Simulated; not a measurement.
# ZrF: one candidate structure, part 2 of 2

Aim: relax ZrF from this start, cinnabar type (P3_221, No. 154), and see where it ends.

DFT PBE, scalar-relativistic, plane waves, PAW.

**4. Rough relaxation on the coarse mesh (candidate A)**

File input.yaml:

```yaml
crystal:
  lattice:
    - [4.0726679972, 0.0, 0.0]
    - [-2.0363339986, 3.5270339468, 0.0]
    - [0.0, 0.0, 7.3373870102]
  atoms:
    - { symbol: Zr, position: [0.6457786636, 0.0, 0.6666666667] }
    - { symbol: Zr, position: [0.0, 0.6457786636, 0.3333333333] }
    - { symbol: Zr, position: [0.3542213364, 0.3542213364, 0.0] }
    - { symbol: F, position: [0.4792526548, 0.0, 0.1666666667] }
    - { symbol: F, position: [0.0, 0.4792526548, 0.8333333333] }
    - { symbol: F, position: [0.5207473452, 0.5207473452, 0.5] }
basis:
  ecutwfc: 420
kpoints:
  mp_grid: { grid: [6, 6, 4] }
hamiltonian:
  xc: pbe
scf:
  occupations: { method: gaussian, width: 0.1 }
  lower_state_search: "off"
output:
  forces: true
  stress: true
  eigenvalues: true
relax:
  adjacent_minimum: "off"
  f_tol: 0.04
  max_steps: 70
  cell: { stress_tol: 0.4 }
```

Run with:

```bash
dft run input.yaml --threads 1 --pin off --max-ram 2560MiB --backend cpu --events-out ev --progress --plain --runs-dir out
```

Standard output, shortened:

```text
Warning: RAYON_NUM_THREADS=1 ignored (pool sized by the plan → 1); use --threads N
[...]
Pseudopotentials: kind: paw
Pseudopotential: Zr, paw, valence charge 12, recommended cutoff 420 eV (normal), Zr.paw
Pseudopotential: F, paw, valence charge 7, recommended cutoff 420 eV (normal), F.paw
Functional definition: PBE
[...]
Crystal: 6 atoms, lattice volume = 105.397 Å³
Basis set: ecut = 420 eV, 2053 PW (Γ), exchange–correlation on 60×60×100 points (8 copies of the dense FFT grid, shifted against one another)
Bands: 35, of which v1, the nominal top of the filled ones, is band 29 counted from 1 (28 counted from 0)
Symmetry: 6 space group operations
Space group: P3221 (ITA 154), of the structure as read, at distance tolerance 4.7e-5 Å
k-points: 24 of 144 (time reversal used)
[...]
       -0.089487       0.000000      -0.000000
        0.000000      -0.089487       0.000000
       -0.000000       0.000000      -0.077213
  P = ⅓ Tr σ = -0.0854 GPa (-0.854 kbar)
--- Band table (eV; the first three rows and the last of 24) ---
[...]
--- Relaxed structure (1 steps of the walk, 1 accepted, 1 SCFs on fresh bases) ---
  F+E_penalty+E_count = -14976.47147165 eV   max|allowed force component| = 2.408e-2 eV/Å   (the final SCF, on the basis selected at the relaxed cell)
  cell:  # Å, volume = 105.3974 Å³
    - [4.0726679972259285, 0.0, 0.0]
    - [-2.0363339986129643, 3.5270339467775456, 0.0]
    - [0.0, 0.0, 7.3373870102]
  atoms:
    - { symbol: Zr, position: [0.6457786636, 0.0, 0.6666666666666665] }
    - { symbol: Zr, position: [0.0, 0.6457786636, 0.33333333333333337] }
    - { symbol: Zr, position: [0.3542213364, 0.3542213364, 0.0] }
    - { symbol: F, position: [0.47925265479999996, 0.0, 0.16666666666666663] }
    - { symbol: F, position: [2.7755575615628914e-17, 0.4792526548, 0.8333333333333333] }
    - { symbol: F, position: [0.5207473452, 0.5207473452, 0.49999999999999994] }
```

Run time: 15 s. Hardware: 1 thread of Arm Neoverse V2, shared host; peak memory 0.36 GiB.

Step by step:

```csv
step,E - E(step 1) (eV/cell),largest force component (eV/Å),pressure (GPa),volume (Å³)
1,0.0000,0.0241,-0.09,105.40
2,0.0000,0.0241,-0.09,105.40
```

Step 1 is the start. Step 2 repeats the geometry before it on a plane-wave basis chosen anew for that cell, so its energy need not be comparable with the rows above.

|  | before | after | change |
| --- | --- | --- | --- |
| a (Å) | 4.073 | 4.073 | 0.0 % |
| b (Å) | 4.073 | 4.073 | 0.0 % |
| c (Å) | 7.337 | 7.337 | 0.0 % |
| volume (Å³/atom) | 17.57 | 17.57 | 0.0 % |
| shortest distance (Å) | 2.138 | 2.138 | 0.0 % |
| space group (0.01 Å) | P3_221 | P3_221 | same |

The run keeps the 6 symmetry operations of the start, so it could not have lowered the symmetry.

**5. Full relaxation (candidate A)**

input.yaml: that of step 4 with these lines changed.

```diff
@@ -15,3 +15,3 @@
 kpoints:
-  mp_grid: { grid: [6, 6, 4] }
+  mp_grid: { grid: [12, 12, 6] }
 hamiltonian:
@@ -20,3 +20,2 @@
   occupations: { method: gaussian, width: 0.1 }
-  lower_state_search: "off"
 output:
@@ -27,4 +26,4 @@
   adjacent_minimum: "off"
-  f_tol: 0.04
-  max_steps: 70
-  cell: { stress_tol: 0.4 }
+  f_tol: 0.01
+  max_steps: 80
+  cell: { stress_tol: 0.05 }
```

Run with:

```bash
dft run input.yaml --threads 1 --pin off --max-ram 2560MiB --backend cpu --events-out ev --progress --plain --runs-dir out
```

Standard output, shortened:

```text
Warning: RAYON_NUM_THREADS=1 ignored (pool sized by the plan → 1); use --threads N
[...]
[... 4 set-up lines as earlier in the session ...]
[...]
Crystal: 6 atoms, lattice volume = 105.397 Å³
Basis set: ecut = 420 eV, 2053 PW (Γ), exchange–correlation on 60×60×100 points (8 copies of the dense FFT grid, shifted against one another)
Bands: 35, of which v1, the nominal top of the filled ones, is band 29 counted from 1 (28 counted from 0)
[... 2 set-up lines as earlier in the session ...]
k-points: 100 of 864 (time reversal used)
[...]
--- Relaxed structure (3 steps of the walk, 3 accepted, 1 SCFs on fresh bases) ---
  F+E_penalty+E_count = -14976.47703252 eV   max|allowed force component| = 4.247e-3 eV/Å   (the final SCF, on the basis selected at the relaxed cell)
  cell:  # Å, volume = 105.1930 Å³
    - [4.07036139275995, 1.7072302578884172e-19, 4.142396734097881e-19]
    - [-2.035180696379975, 3.5250363687135255, -2.0711983670491572e-19]
    - [7.463011472717055e-19, -4.507361604386954e-32, 7.331459502808433]
  atoms:
    - { symbol: Zr, position: [0.6478450871027814, -2.1126253649662823e-19, 0.6666666666666665] }
    - { symbol: Zr, position: [1.109611857642458e-16, 0.6478450871027817, 0.33333333333333337] }
    - { symbol: Zr, position: [0.35215491289721834, 0.3521549128972184, 4.244689130868757e-20] }
    - { symbol: F, position: [0.4805494274900851, -1.7837342995529135e-19, 0.16666666666666663] }
    - { symbol: F, position: [2.7602783869954287e-17, 0.48054942749008517, 0.8333333333333334] }
    - { symbol: F, position: [0.5194505725099148, 0.5194505725099148, 0.49999999999999994] }
```

It took 2.1 min on 1 thread of Arm Neoverse V2, shared host; peak memory 0.54 GiB.

Relaxation path:

```csv
step,E - E(step 1) (eV/cell),largest force component (eV/Å),pressure (GPa),volume (Å³)
1,0.0000,0.0313,-0.09,105.40
2,-0.0012,0.0100,0.11,105.06
3,-0.0010,0.0042,0.01,105.19
4,-0.0005,0.0042,0.00,105.19
```

Step 1 is the start. Step 4 repeats the geometry before it on a plane-wave basis chosen anew for that cell, so its energy need not be comparable with the rows above.

|  | before | after | change |
| --- | --- | --- | --- |
| a (Å) | 4.073 | 4.070 | -0.1 % |
| b (Å) | 4.073 | 4.070 | -0.1 % |
| c (Å) | 7.337 | 7.331 | -0.1 % |
| volume (Å³/atom) | 17.57 | 17.53 | -0.2 % |
| shortest distance (Å) | 2.138 | 2.138 | 0.0 % |
| space group (0.01 Å) | P3_221 | P3_221 | same |

The run keeps the 6 symmetry operations of the start, so it could not have lowered the symmetry.

**6. What came out**

The summary covers parts 1 to 2.

Formation energies count from the elements, computed with the same settings in runs not shown here.

Rows marked E are candidates relaxed earlier by the same steps.

```
candidate                            start  space group at the end  atoms  volume (Å³/atom)  energy above the lowest (meV/atom)  gap on the mesh (eV)  formation energy (eV/atom)
       E1  wurtzite type (P6_3mc, No. 186)                  P6_3mc      4             16.30                                 0.0                  0.00                      -1.696
        A  cinnabar type (P3_221, No. 154)                  P3_221      6             17.53                               333.2                  0.00                      -1.362
```

What this shows: The lowest is E1, in P6_3mc; A follows 333 meV/atom higher. Other structures, not tried here, may lie lower. With -1.70 eV/atom the lowest lies under the elements, which doesn't yet make it stable against other compounds of them. The final runs have no spin polarisation, so no magnetic state was tried and one may lie lower.
